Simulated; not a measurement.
**ClH2O2Si: rigid torsion scan, by script**

A script is to give a rigid torsion scan; the system is ClH2O2Si. SMILES: O[Si](O)Cl.

All numbers are computed with an electronic-structure code through its Python package. Level of theory: B3LYP+D3(BJ)/def2-SVP.

## (1) The system

Bond lengths: O1–Si2 1.622 Å, Si2–O3 1.622 Å, Si2–Cl4 2.056 Å, O1–H5 0.954 Å, O3–H6 0.954 Å. Angles: O1–Si2–O3 102.0°, O1–Si2–Cl4 110.4°, O3–Si2–Cl4 110.6°, Si2–O1–H5 122.6°, Si2–O3–H6 122.3°.

The script holds or builds the structure itself.

## (2) The code

File torsion_clh2o2si.py:

```python
import warnings

import dft as az
from ase import Atoms


def main() -> None:
    warnings.simplefilter("ignore", az.DeckWarning)

    atoms = Atoms(["O", "Si", "O", "Cl", "H", "H"], positions=[
        [-0.28796, 1.35276, -0.43925],
        [0.147, -0.20949, -0.47157],
        [1.20907, -0.29024, 0.75227],
        [-1.47713, -1.41374, -0.09972],
        [-1.06468, 1.67916, -0.88621],
        [1.47371, -1.11844, 1.14448],
    ])

    first = az.Crystal.molecule_from_ase(atoms).calculation()
    first = first.basis(gaussian="def2-SVP")
    first = first.functional("B3LYP", dispersion="d3bj")
    first = first.spin("collinear", total=1).relax(force_tolerance=0.02, max_steps=80)
    atoms.positions = first.run(threads=1, backend="cpu").report["positions_ang"]

    start = atoms.get_dihedral(2, 1, 0, 4)
    energies = {}
    for turn in range(0, 360, 30):
        turned = atoms.copy()
        turned.set_dihedral(2, 1, 0, 4, start + turn, indices=[0, 4])
        job = (
            az.Crystal.molecule_from_ase(turned).calculation()
            .basis(gaussian="def2-SVP")
            .functional("B3LYP", dispersion="d3bj")
            .spin("collinear", total=1)
        )
        energies[round((start + turn) % 360)] = job.run(threads=1, backend="cpu").report["free_energy_ev"]
    floor = min(energies.values())
    print("dihedral O2-Si1-O0-H4 (deg)   E - E(min) (kJ/mol)")
    for angle, e in sorted(energies.items()):
        print(f"{angle:8d} {96.485332 * (e - floor):14.3f}  " + "#" * int(30 * (e - floor) / max(max(energies.values()) - floor, 1e-9)))


if __name__ == "__main__":
    main()
```

## (3) What the engine is handed

The package turns the script's settings into the engine's input (first run):

```yaml
crystal:
  periodic: [false, false, false]
  atoms:
    - { symbol: O, position_ang: [-0.28796, 1.35276, -0.43925] }
    - { symbol: Si, position_ang: [0.147, -0.20949, -0.47157] }
    - { symbol: O, position_ang: [1.20907, -0.29024, 0.75227] }
    - { symbol: Cl, position_ang: [-1.47713, -1.41374, -0.09972] }
    - { symbol: H, position_ang: [-1.06468, 1.67916, -0.88621] }
    - { symbol: H, position_ang: [1.47371, -1.11844, 1.14448] }
basis:
  gaussian:
    orbitals: def2-SVP
hamiltonian:
  xc: b3lyp
  dispersion: d3bj
magnetization:
  spin_polarized: true
  initial_magnetization: 1.0
relax:
  f_tol: 0.02
  max_steps: 80
```

## (4) Launch

Run with:

```console
$ python torsion_clh2o2si.py
```

Log:

```text
dihedral O2-Si1-O0-H4 (deg)   E - E(min) (kJ/mol)
       5          2.478  ##########
      35          3.759  ################
      65          5.775  ########################
      95          6.435  ###########################
     125          4.665  ###################
     155          1.507  ######
     185          0.000
     215          1.619  ######
     245          4.798  ####################
     275          7.039  ##############################
     305          6.497  ###########################
     335          3.833  ################
```

Wall time 56 s (1 thread of Arm Neoverse V2, shared host); peak memory 0.27 GiB.

## (5) The relaxation of run 0, step by step

Relaxation path:

| step | energy from step 1 (eV) | largest force component (eV/Å) |
| --- | --- | --- |
| 1 | 0.0000 | 1.0339 |
| 2 | -0.0636 | 0.6265 |
| 3 | -0.0802 | 0.3003 |
| 4 | -0.0871 | 0.1701 |
| 5 | -0.0936 | 0.2312 |
| 6 | -0.0944 | 0.1314 |
| 7 | -0.0955 | 0.1030 |
| 8 | -0.0964 | 0.0107 |

Step 1 is the start.

Before: Bond lengths: O1–Si2 1.622 Å, Si2–O3 1.622 Å, Si2–Cl4 2.056 Å, O1–H5 0.954 Å, O3–H6 0.954 Å. Angles: O1–Si2–O3 102.0°, O1–Si2–Cl4 110.4°, O3–Si2–Cl4 110.6°, Si2–O1–H5 122.6°, Si2–O3–H6 122.3°.

After: Bond lengths: O1–Si2 1.658 Å, Si2–O3 1.658 Å, Si2–Cl4 2.111 Å, O1–H5 0.966 Å, O3–H6 0.965 Å. Angles: O1–Si2–O3 103.5°, O1–Si2–Cl4 110.6°, O3–Si2–Cl4 110.6°, Si2–O1–H5 116.2°, Si2–O3–H6 116.2°.

Run 0 is this relaxation; the runs after it count from 1.

## (6) Run by run

The 12 runs, in the order started:

| run | turn (°) | energy from run 1 (eV) | <S²> | SCF cycles | CPU time (s) |
| --- | --- | --- | --- | --- | --- |
| 1 | 0 | 0.0000 | 0.75 | 18 | 2.6 |
| 2 | 30 | 0.0168 | 0.75 | 18 | 2.6 |
| 3 | 60 | 0.0497 | 0.75 | 19 | 2.7 |
| 4 | 90 | 0.0730 | 0.75 | 18 | 2.5 |
| 5 | 120 | 0.0673 | 0.75 | 19 | 2.5 |
| 6 | 150 | 0.0397 | 0.75 | 17 | 2.5 |
| 7 | 180 | 0.0257 | 0.75 | 19 | 2.7 |
| 8 | 210 | 0.0390 | 0.75 | 18 | 2.6 |
| 9 | 240 | 0.0599 | 0.75 | 18 | 2.6 |
| 10 | 270 | 0.0667 | 0.75 | 18 | 2.6 |
| 11 | 300 | 0.0484 | 0.75 | 18 | 2.6 |
| 12 | 330 | 0.0156 | 0.75 | 18 | 2.6 |

## (7) Results

| quantity | value |
| --- | --- |
| runs compared | 12 |
| range of energy | 0.073 eV |
| lowest point, turn (°) | 0 |

The lowest point lies at a turn of 0°, the highest 0.073 eV (7.0 kJ/mol) above it at 90°. The grid can miss the true lowest and highest points, and the rest of the molecule is held rigid. Run 0: The relaxation took 7 moves; the largest shift is 0.126 Å. Notes:
- The scan is rigid and the energies are electronic, in a modest basis. With rigid groups the curve can differ much from the relaxed path, the start wasn't checked as a minimum of this torsion, and equivalent turns needn't return to the same energy.
- The species is open-shell (spin multiplicity 2).
- b3lyp holds the VWN-RPA fit, as in Gaussian; the form of ORCA and Turbomole is b3lyp5.
